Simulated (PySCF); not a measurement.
# SrSe: the SCF solver's settings

Aim: find out which solver settings change the answer for SrSe.

Program: PySCF 2.14.0. Level of theory: each script names its method and basis. These are calculated values, not measurements.

8 further runs of the same task are left out: 1 for a known fault of the program, 7 that didn't finish.

## Step 1: Starting geometry

SrSe: 2 atoms, charge 0, spin multiplicity 1.

Bond lengths: Sr1–Se2 2.627 Å.

## Step 2: The base run

input.py

```python
from pyscf import gto, scf, mp

mol = gto.M(
    atom='Sr 0 0 0; Se 0 0 2.627',
    basis='crenbl',
    ecp={'Sr': 'crenbl', 'Se': 'crenbl'},
    charge=0,
    spin=0,
    symmetry=True,
    verbose=3,
)
mf = scf.RHF(mol)
mf.kernel()
mp.MP2(mf).kernel()
mf.dip_moment()
print('orbital energies (hartree):', mf.mo_energy[..., max(0, mol.nelec[1]-3):mol.nelec[0]+3].round(4))
```

Started as:

```sh
> python input.py
```

The log of this run is left out.

It gives: E(SCF) = -161.665685 Eh, E(MP2) − E(SCF) = -0.35615 Eh, μ = 12.82 D (of the SCF density).

The bond length is a typed value, not an optimised one.

## Step 3: Convergence threshold 1e-11 hartree

Run 1 changes convergence threshold: default → 1e-11 hartree.

Changes to input.py since step 2:

```diff
@@ -12,2 +12,3 @@
 mf = scf.RHF(mol)
+mf.conv_tol = 1e-11
 mf.kernel()
```

Started as:

```sh
> python input.py
```

Standard output:

```text
converged SCF energy = -161.665684641218
E(RMP2) = -162.021833071081  E_corr = -0.356148429863847
E(SCS-RMP2) = -161.995324769434  E_corr = -0.32964012821645
Dipole moment(X, Y, Z, Debye):  0.00000,  0.00000, -12.81863
orbital energies (hartree): [-0.2468 -0.2468 -0.2365 -0.0414  0.0243  0.0243]
```

Wall time 1.2 s (1 thread, shared host).

This run: E(SCF) = -161.665685 Eh (no change), E(MP2) − E(SCF) = -0.35615 Eh, μ = 12.82 D (of the SCF density).

## Step 4: Point-group symmetry off

Run 2 changes point-group symmetry: on → off.

Changes to input.py since step 2:

```diff
@@ -8,3 +8,2 @@
     spin=0,
-    symmetry=True,
     verbose=3,
```

Started as:

```sh
> python input.py
```

Standard output:

```text
converged SCF energy = -161.665684641213
E(RMP2) = -162.021833169593  E_corr = -0.356148528379552
E(SCS-RMP2) = -161.995324884102  E_corr = -0.329640242888421
Dipole moment(X, Y, Z, Debye): -0.00000, -0.00000, -12.81857
orbital energies (hartree): [-0.2468 -0.2468 -0.2365 -0.0414  0.0243  0.0243]
```

It took 1.2 s on 1 thread, shared host.

This run: E(SCF) = -161.665685 Eh (no change), E(MP2) − E(SCF) = -0.35615 Eh, μ = 12.82 D (of the SCF density).

## Step 5: DIIS space 12

Run 3 changes DIIS space: default → 12.

Changes to input.py since step 2:

```diff
@@ -12,2 +12,3 @@
 mf = scf.RHF(mol)
+mf.diis_space = 12
 mf.kernel()
```

Started as:

```sh
> python input.py
```

Standard output:

```text
converged SCF energy = -161.665684641213
E(RMP2) = -162.021833174526  E_corr = -0.356148533312658
E(SCS-RMP2) = -161.995324891807  E_corr = -0.32964025059378
Dipole moment(X, Y, Z, Debye):  0.00000,  0.00000, -12.81857
orbital energies (hartree): [-0.2468 -0.2468 -0.2365 -0.0414  0.0243  0.0243]
```

It took 1.2 s on 1 thread, shared host.

Result: E(SCF) = -161.665685 Eh (no change), E(MP2) − E(SCF) = -0.35615 Eh, μ = 12.82 D (of the SCF density).

## Step 6: All runs together

| run | E(SCF) (hartree) | from base (eV) | SCF dipole (D) | after the SCF |
| --- | --- | --- | --- | --- |
| base | -161.665685 | 0 | 12.82 | MP2 correlation -9.691 eV |
| convergence threshold 1e-11 hartree | -161.665685 | 0.0000 | 12.82 | MP2 correlation -9.691 eV |
| point-group symmetry off | -161.665685 | 0.0000 | 12.82 | MP2 correlation -9.691 eV |
| DIIS space 12 | -161.665685 | 0.0000 | 12.82 | MP2 correlation -9.691 eV |

Wall time on 1 thread, shared host, start-up included: base 1.1 s; convergence threshold 1e-11 hartree 1.2 s; point-group symmetry off 1.2 s; DIIS space 12 1.2 s.

What this shows: The SCF energy stays the same, to the digits that matter, with convergence threshold 1e-11 hartree or point-group symmetry off or DIIS space 12.
